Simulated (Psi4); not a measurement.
# Cl3HOSi (SMILES O[Si](Cl)(Cl)Cl) at HF/cc-pVTZ (density fitting, sweep point 8)

We compute the energy of Cl3HOSi. The job is set up through a Python script.

Program for the calculation: Psi4 1.11.

### 1 The molecule

Cl3HOSi has 6 atoms, charge 0, and is taken as a singlet. SMILES: `O[Si](Cl)(Cl)Cl`. The coordinates come from a PBE0-D4/def2-TZVP relaxation.

Bond lengths: O1–Si2 1.617 Å, Si2–Cl3 2.031 Å, Si2–Cl4 2.031 Å, Si2–Cl5 2.017 Å, O1–H6 0.960 Å. Angles: O1–Si2–Cl3 111.3°, O1–Si2–Cl4 111.3°, O1–Si2–Cl5 106.6°, Cl3–Si2–Cl4 107.8°, Cl3–Si2–Cl5 109.9°, Cl4–Si2–Cl5 109.9°, Si2–O1–H6 118.4°.

### 2 The energy at HF/cc-pVTZ (density fitting, sweep point 8)

Contents of calc.py:

```python
import psi4

psi4.set_memory('1600 MB')
psi4.set_num_threads(1)
psi4.set_output_file('cl3hosi.out', False)

geom = psi4.geometry("""
O     -0.778500     0.456100     0.986200
Si     0.185900     0.049000    -0.245600
Cl     1.819700    -0.969100     0.401800
Cl    -0.787000    -1.126700    -1.586000
Cl     0.754300     1.771600    -1.126800
H     -1.152300    -0.245000     1.524300
symmetry c1
""")

psi4.set_options({
    'basis': 'cc-pVTZ',
    'scf_type': 'df',
    'guess': 'sadno',
})

e_tot, wfn = psi4.energy("hf", molecule=geom, return_wfn=True)
print('E =', round(e_tot, 9))
```

Command:

```
$ python calc.py
```

cl3hosi.out:

```text
Psi4 1.11 release

   => Loading Basis Set <=

    Name: CC-PVTZ
    Role: ORBITAL
    Keyword: BASIS

         ---------------------------------------------------------
                                   SCF
                              RHF Reference
                        1 Threads,   1525 MiB Core
         ---------------------------------------------------------

  ==> Geometry <==

    Molecular point group: c1
    Full point group: C1

    Geometry (in Angstrom), charge = 0, multiplicity = 1:

       Center              X                  Y                   Z               Mass
    ------------   -----------------  -----------------  -----------------  -----------------
         O           -1.139286275366     0.475565893074     1.455714390471    15.994914619570
         SI          -0.174886275366     0.068465893074     0.223914390471    27.976926534650
         CL           1.458913724634    -0.949634106926     0.871314390471    34.968852682000
         CL          -1.147786275366    -1.107234106926    -1.116485609529    34.968852682000
         CL           0.393513724634     1.791065893074    -0.657285609529    34.968852682000
         H           -1.513086275366    -0.225534106926     1.993814390471     1.007825032230

  Running in c1 symmetry.

  Rotational constants: A =      0.06227  B =      0.06098  C =      0.04409 [cm^-1]
  Rotational constants: A =   1866.74436  B =   1828.15154  C =   1321.71283 [MHz]
  Nuclear repulsion =  449.884124204758734

  Charge       = 0
  Multiplicity = 1
  Electrons    = 74
  Nalpha       = 37
  Nbeta        = 37

  ==> Algorithm <==

  SCF Algorithm Type is DF.
  DIIS enabled.
  MOM disabled.
  Fractional occupation disabled.
  Guess Type is SADNO.
  Energy threshold   = 1.00e-06
  Density threshold  = 1.00e-06
  Integral threshold = 1.00e-12

  ==> Primary Basis <==

  Basis Set: CC-PVTZ
    Blend: CC-PVTZ
    Number of shells: 64
    Number of basis functions: 180
    Number of Cartesian functions: 206
    Spherical Harmonics?: true
    Max angular momentum: 3

   => Loading Basis Set <=

    Name: (CC-PVTZ AUX)
    Role: JKFIT
    Keyword: DF_BASIS_SCF

  ==> Integral Setup <==

  DFHelper Memory: AOs need 0.152 GiB; user supplied 1.118 GiB.
  SCF_SUBTYPE=INCORE selected. In-core MEM_DF algorithm will be used.
  Using in-core AOs.

  ==> MemDFJK: Density-Fitted J/K Matrices <==

    J tasked:                   Yes
    K tasked:                   Yes
    wK tasked:                   No
    Memory [MiB]:              1144
    Algorithm:                 Core
    Schwarz Cutoff:           1E-12
    Mask sparsity (%):       0.0309
    Fitting Condition:        1E-10

   => Auxiliary Basis Set <=

  Basis Set: (CC-PVTZ AUX)
    Blend: CC-PVTZ-JKFIT
    Number of shells: 183
    Number of basis functions: 593
    Number of Cartesian functions: 711
    Spherical Harmonics?: true
    Max angular momentum: 4

  Minimum eigenvalue in the overlap matrix is 1.7492197303E-03.
  Reciprocal condition number of the overlap matrix is 3.3698797953E-04.
    Using symmetric orthogonalization.

  ==> Pre-Iterations <==

   -------------------------------------------------------
    Irrep   Nso     Nmo     Nalpha   Nbeta   Ndocc  Nsocc
   -------------------------------------------------------
     A        180     180      37      37      37       0
   -------------------------------------------------------
    Total     180     180      37      37      37       0
   -------------------------------------------------------

  ==> Iterations <==

                           Total Energy        Delta E     RMS |[F,P]|

   @DF-RHF iter   1: -1742.07282826367123   -1.74207e+03   1.14750e-02 ADIIS/DIIS
   @DF-RHF iter   2: -1743.03319954006702   -9.60371e-01   3.19206e-03 ADIIS/DIIS
   @DF-RHF iter   3: -1743.17574718054766   -1.42548e-01   1.27857e-03 ADIIS/DIIS
   @DF-RHF iter   4: -1743.20314107056606   -2.73939e-02   1.62075e-04 ADIIS/DIIS
   @DF-RHF iter   5: -1743.20390074322540   -7.59673e-04   4.19544e-05 DIIS
   @DF-RHF iter   6: -1743.20396903379424   -6.82906e-05   1.11950e-05 DIIS
   @DF-RHF iter   7: -1743.20397497727572   -5.94348e-06   2.88280e-06 DIIS
   @DF-RHF iter   8: -1743.20397527126602   -2.93990e-07   9.05599e-07 DIIS
  Energy and wave function converged.

  ==> Post-Iterations <==

    Orbital Energies [Eh]
    ---------------------

    Doubly Occupied:

       1A   -104.851286     2A   -104.851249     3A   -104.850277
       4A    -68.921559     5A    -20.598316     6A    -10.578376
       7A    -10.578340     8A    -10.577422     9A     -8.044892
[... 8 lines of this table left out ...]
      34A     -0.502803    35A     -0.477888    36A     -0.474984
      37A     -0.465424

    Virtual:

      38A      0.125350    39A      0.157199    40A      0.190866
      41A      0.198956    42A      0.214480    43A      0.241564
      44A      0.284244    45A      0.291154    46A      0.338957
[... 44 lines of this table left out ...]
     179A      7.734078   180A     11.838113

    Final Occupation by Irrep:
              A
    DOCC [    37 ]
    NA   [    37 ]
    NB   [    37 ]

  @DF-RHF Final Energy: -1743.20397527126602

   => Energetics <=

    Nuclear Repulsion Energy =            449.8841242047587343
    One-Electron Energy =               -3308.1209232093242463
    Two-Electron Energy =                1115.0328237332994377
    Total Energy =                      -1743.2039752712660174

Computation Completed

Properties will be evaluated at   0.000000,   0.000000,   0.000000 [a0]

Properties computed using the SCF density matrix

 Multipole Moments:

 ------------------------------------------------------------------------------------
     Multipole            Electronic (a.u.)      Nuclear  (a.u.)        Total (a.u.)
 ------------------------------------------------------------------------------------

 L = 1.  Multiply by 2.5417464519 to convert [e a0] to [Debye]
 Dipole X            :          1.7382546           -2.0728111           -0.3345565
 Dipole Y            :         -0.4216866            0.0356706           -0.3860160
 Dipole Z            :         -2.2424136            2.7071553            0.4647417
 Magnitude           :                                                    0.6905949

 ------------------------------------------------------------------------------------

	total time  =          4 seconds =       0.07 minutes
```

The script printed:

```text
E = -1743.203975271
```

Wall time 6 s (1 thread of AMD EPYC 7R13 (Zen 3), shared host); peak memory 0.44 GiB.

### 3 Outcome

At HF/cc-pVTZ (density fitting, sweep point 8):

```
     quantity           value
 total energy  -1743.20398 Eh
dipole moment          1.76 D
  HOMO energy       -12.66 eV
  LUMO energy         3.41 eV
HOMO–LUMO gap        16.08 eV
```
